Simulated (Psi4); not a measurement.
# WO3 (tungsten trioxide): HF/def2-SVPD (core potential)

What is the energy change on altering one bond length of WO3 (tungsten trioxide) at HF/def2-SVPD (core potential)? 

The calculation is run with Psi4 1.11.

### 1 The structure to begin with

WO3: 4 atoms, total charge 0, spin state singlet. SMILES: `[O]=[W](=[O])=[O]`. Geometry: relaxed at PBE0-D4/def2-TZVP.

Bond lengths: O1–W2 1.716 Å, W2–O3 1.716 Å, W2–O4 1.716 Å. Angles: O1–W2–O3 107.5°, O1–W2–O4 107.5°, O3–W2–O4 107.5°.

### 2 Energy and gradient at HF/def2-SVPD (core potential)

Contents of job.inp:

```
memory 1600 MB

molecule {
  O
  W 1 R2
  O 2 R3 1 A3
  O 2 R4 1 A4 3 D4

  R2 = 1.715504
  R3 = 1.715513
  A3 = 107.4768
  R4 = 1.715576
  A4 = 107.47451
  D4 = -115.41534
  symmetry c1
}

set {
  puream        true
  e_convergence 1e-09
  d_convergence 1e-08
  scf_type      pk
}

e_tot, wfn = gradient('hf/def2-SVPD', return_wfn=True)
oeprop(wfn, 'WIBERG_LOWDIN_INDICES', 'LOWDIN_CHARGES', 'MAYER_INDICES')
```

Run with:

```console
psi4 -n 1 job.inp job.out
```

job.out:

```text
Psi4 1.11 release

gradient() will perform analytic gradient computation.

   => Loading Basis Set <=

    Name: DEF2-SVPD
    Role: ORBITAL
    Keyword: BASIS

    !!!  WARNING: ECP capability is in beta. Please check occupations closely.  !!!

         ---------------------------------------------------------
                                   SCF
                              RHF Reference
                        1 Threads,   1525 MiB Core
         ---------------------------------------------------------

  ==> Geometry <==

    Molecular point group: c1
    Full point group: C1

    Geometry (in Angstrom), charge = 0, multiplicity = 1:

       Center              X                  Y                   Z               Mass
    ------------   -----------------  -----------------  -----------------  -----------------
         O            0.101929162378     0.064412281074    -1.668254460397    15.994914619570
         W            0.101929162378     0.064412281074     0.047249539603   183.950930920000
         O            0.101929162378    -1.571910294197     0.562451716258    15.994914619570
         O           -1.376103676056     0.766718875002     0.562405232973    15.994914619570

  Running in c1 symmetry.

  Rotational constants: A =      0.22146  B =      0.22145  C =      0.13770 [cm^-1]
  Rotational constants: A =   6639.16951  B =   6639.03371  C =   4128.24260 [MHz]
  Nuclear repulsion =  140.368912315718376

  Charge       = 0
  Multiplicity = 1
  Electrons    = 38
  Nalpha       = 19
  Nbeta        = 19

  ==> Algorithm <==

  SCF Algorithm Type is PK.
  DIIS enabled.
  MOM disabled.
  Fractional occupation disabled.
  Guess Type is SAD.
  Energy threshold   = 1.00e-09
  Density threshold  = 1.00e-08
  Integral threshold = 1.00e-12

  ==> Primary Basis <==

  Basis Set: DEF2-SVPD
    Blend: DEF2-SVPD
    Number of shells: 40
    Number of basis functions: 104
    Number of Cartesian functions: 115
    Spherical Harmonics?: true
    Max angular momentum: 3

  Core potential: DEF2-SVPD
    Number of shells: 4
    Number of ECP primitives: 10
    Number of ECP core electrons: 60
    Max angular momentum: 3

  ==> Integral Setup <==

  Using in-core PK algorithm.
   Calculation information:
      Number of atoms:                   4
      Number of AO shells:              40
      Number of primitives:             65
      Number of atomic orbitals:       115
      Number of basis functions:       104

      Integral cutoff                 1.00e-12
      Number of threads:                 1

  Performing in-core PK
  Using 29817060 doubles for integral storage.
  We computed 323901 shell quartets total.
  Whereas there are 336610 unique shell quartets.

  ==> DiskJK: Disk-Based J/K Matrices <==

    J tasked:                  Yes
    K tasked:                  Yes
    wK tasked:                  No
    Memory [MiB]:             1144
    Schwarz Cutoff:          1E-12

  Minimum eigenvalue in the overlap matrix is 1.5466277980E-03.
  Reciprocal condition number of the overlap matrix is 2.3445417163E-04.
    Using symmetric orthogonalization.

  ==> Pre-Iterations <==

  SCF Guess: Superposition of Atomic Densities via on-the-fly atomic UHF (no occupation information).

   -------------------------
    Irrep   Nso     Nmo
   -------------------------
     A        104     104
   -------------------------
    Total     104     104
   -------------------------

  ==> Iterations <==

                        Total Energy        Delta E     RMS |[F,P]|

   @RHF iter SAD:  -288.93743577441143   -2.88937e+02   0.00000e+00
   @RHF iter   1:  -290.03431335659127   -1.09688e+00   1.24324e-02 DIIS/ADIIS
   @RHF iter   2:  -288.83985663635821    1.19446e+00   2.17545e-02 DIIS/ADIIS
   @RHF iter   3:  -290.77621867859807   -1.93636e+00   1.06320e-03 DIIS/ADIIS
   @RHF iter   4:  -290.78426224203031   -8.04356e-03   3.59695e-04 DIIS/ADIIS
   @RHF iter   5:  -290.78625473877577   -1.99250e-03   2.20906e-04 DIIS/ADIIS
   @RHF iter   6:  -290.78699774027359   -7.43001e-04   1.51257e-04 DIIS/ADIIS
   @RHF iter   7:  -290.78742647539440   -4.28735e-04   5.09197e-05 DIIS
   @RHF iter   8:  -290.78751220580210   -8.57304e-05   1.85909e-05 DIIS
   @RHF iter   9:  -290.78752442435018   -1.22185e-05   6.91528e-06 DIIS
   @RHF iter  10:  -290.78752620080115   -1.77645e-06   3.42963e-06 DIIS
   @RHF iter  11:  -290.78752638288813   -1.82087e-07   1.96877e-06 DIIS
   @RHF iter  12:  -290.78752644388067   -6.09925e-08   7.05723e-07 DIIS
   @RHF iter  13:  -290.78752645481012   -1.09295e-08   3.25520e-07 DIIS
   @RHF iter  14:  -290.78752645784238   -3.03226e-09   1.45767e-07 DIIS
   @RHF iter  15:  -290.78752645869196   -8.49582e-10   5.50966e-08 DIIS
   @RHF iter  16:  -290.78752645875767   -6.57110e-11   1.82413e-08 DIIS
   @RHF iter  17:  -290.78752645876568   -8.01492e-12   8.29467e-09 DIIS
  Energy and wave function converged.

  ==> Post-Iterations <==

    Orbital Energies [Eh]
    ---------------------

    Doubly Occupied:

       1A    -20.591887     2A    -20.591885     3A    -20.591873
       4A     -3.608284     5A     -2.105428     6A     -2.105415
       7A     -2.091248     8A     -1.255632     9A     -1.228645
      10A     -1.228634    11A     -0.625597    12A     -0.625594
      13A     -0.593009    14A     -0.578849    15A     -0.578833
      16A     -0.497273    17A     -0.484140    18A     -0.481533
      19A     -0.481523

    Virtual:

      20A     -0.088026    21A      0.033922    22A      0.033930
      23A      0.061551    24A      0.085395    25A      0.085397
      26A      0.095103    27A      0.140178    28A      0.140188
      29A      0.189571    30A      0.211032    31A      0.211034
      32A      0.211731    33A      0.219087    34A      0.219124
      35A      0.261222    36A      0.286356    37A      0.293384
      38A      0.293385    39A      0.339261    40A      0.341332
      41A      0.341348    42A      0.415709    43A      0.415715
      44A      0.429322    45A      0.453782    46A      0.453812
      47A      0.514544    48A      0.586231    49A      0.587770
      50A      0.587811    51A      0.661971    52A      0.682415
      53A      0.682428    54A      0.696301    55A      0.696307
      56A      0.769750    57A      0.792184    58A      0.814027
      59A      0.814028    60A      0.831351    61A      0.831354
      62A      0.876743    63A      0.900360    64A      0.900363
      65A      1.239886    66A      1.274068    67A      1.274079
      68A      1.320077    69A      1.338588    70A      1.348020
      71A      1.348024    72A      1.566879    73A      1.566883
      74A      1.578147    75A      1.607138    76A      1.607148
      77A      1.624244    78A      1.628736    79A      1.776817
      80A      1.784436    81A      1.784445    82A      1.912439
      83A      1.912519    84A      1.920106    85A      2.123987
      86A      2.124006    87A      2.253536    88A      3.160344
      89A      3.177097    90A      3.177107    91A      3.183037
      92A      3.183050    93A      3.194494    94A      3.252382
      95A      3.256545    96A      3.256553    97A      3.357385
      98A      3.357395    99A      3.394391   100A      3.578082
     101A      3.578111   102A      3.901461   103A     68.896596
     104A    576.526031

    Final Occupation by Irrep:
              A
    DOCC [    19 ]
    NA   [    19 ]
    NB   [    19 ]

  @RHF Final Energy:  -290.78752645876568

   => Energetics <=

    Nuclear Repulsion Energy =            140.3689123157183758
    One-Electron Energy =                -701.6223128803360396
    Two-Electron Energy =                 270.4658741058519809
    Total Energy =                       -290.7875264587656829

Computation Completed

Properties will be evaluated at   0.000000,   0.000000,   0.000000 [a0]

Properties computed using the SCF density matrix

 Multipole Moments:

 ------------------------------------------------------------------------------------
     Multipole            Electronic (a.u.)      Nuclear  (a.u.)        Total (a.u.)
 ------------------------------------------------------------------------------------

 L = 1.  Multiply by 2.5417464519 to convert [e a0] to [Debye]
 Dipole X            :         17.1022159          -15.0251265            2.0770894
 Dipole Y            :         10.8073429           -9.4948555            1.3124873
 Dipole Z            :          7.9276821           -6.9649381            0.9627439
 Magnitude           :                                                    2.6389012

 ------------------------------------------------------------------------------------

	total time  =          3 seconds =       0.05 minutes

         ------------------------------------------------------------
                                   SCF GRAD
         ------------------------------------------------------------

  ==> Geometry <==

    Molecular point group: c1
    Full point group: C1

    Geometry (in Angstrom), charge = 0, multiplicity = 1:

       Center              X                  Y                   Z               Mass
    ------------   -----------------  -----------------  -----------------  -----------------
         O            0.101929162378     0.064412281074    -1.668254460397    15.994914619570
         W            0.101929162378     0.064412281074     0.047249539603   183.950930920000
         O            0.101929162378    -1.571910294197     0.562451716258    15.994914619570
         O           -1.376103676056     0.766718875002     0.562405232973    15.994914619570

  Nuclear repulsion =  140.368912315718376

  ==> Basis Set <==

  Basis Set: DEF2-SVPD
    Blend: DEF2-SVPD
    Number of shells: 40
    Number of basis functions: 104
    Number of Cartesian functions: 115
    Spherical Harmonics?: true
    Max angular momentum: 3

  Core potential: DEF2-SVPD
    Number of shells: 4
    Number of ECP primitives: 10
    Number of ECP core electrons: 60
    Max angular momentum: 3

  ==> DirectJKGrad: Integral-Direct SCF Gradients <==

    Gradient:                    1
    J tasked:                  Yes
    K tasked:                  Yes
    wK tasked:                  No
    Integrals threads:           1
    Schwarz Cutoff:          1E-12

  -Total Gradient:
     Atom            X                  Y                   Z
    ------   -----------------  -----------------  -----------------
       1       -0.007354487678    -0.004642377085    -0.026593734530
       2        0.042096933411     0.026537437225     0.019459905274
       3       -0.007353556063    -0.026768177746     0.003560504822
       4       -0.027388889670     0.004873117606     0.003573324435

	total time  =          5 seconds =       0.08 minutes

Properties will be evaluated at   0.000000,   0.000000,   0.000000 [a0]
OEProp: No title given, name of density matrix used for the following properties is 'SCF density'
  Lowdin Charges: (a.u.)
   Center  Symbol    Alpha    Beta     Spin     Total
       1     O     4.26988  4.26988  0.00000 -0.53977
       2     W     6.19031  6.19031  0.00000  1.61937
       3     O     4.26989  4.26989  0.00000 -0.53978
       4     O     4.26991  4.26991  0.00000 -0.53983

  Total alpha = 19.00000, Total beta = 19.00000, Total charge = -0.00000

  Mayer Bond Indices:

  Irrep: 1 Size: 4 x 4

                 1                   2                   3                   4

    1     0.00000000000000     1.58812294242010     0.10517385256361     0.10515885566808
    2     1.58812294242010     0.00000000000000     1.58810961563577     1.58804598181133
    3     0.10517385256361     1.58810961563577     0.00000000000000     0.10515745677689
    4     0.10515885566808     1.58804598181133     0.10515745677689     0.00000000000000

  Atomic Valences:

 #  #
 Irrep: 1
      1:    1.798455650651796
      2:    4.764278539867207
      3:    1.798440924976274
      4:    1.798362294256304

  Wiberg Bond Indices using Orthogonal Lowdin Orbitals:

  Irrep: 1 Size: 4 x 4

                 1                   2                   3                   4

    1     0.00000000000000     2.64913132106108     0.23999681823647     0.23999606197579
    2     2.64913132106108     0.00000000000000     2.64910898211973     2.64895174384172
    3     0.23999681823647     2.64910898211973     0.00000000000000     0.23999113559183
    4     0.23999606197579     2.64895174384172     0.23999113559183     0.00000000000000

  Atomic Valences:

 #  #
 Irrep: 1
      1:    3.129124201273338
      2:    7.947192047022526
      3:    3.129096935948029
      4:    3.128938941409334

    Psi4 run time: 0:00:08.13
```

Wall time 9.3 s (1 thread of AMD EPYC 9B14 (Zen 4), shared host); peak memory 0.41 GiB.

[end of part 1 of 2]
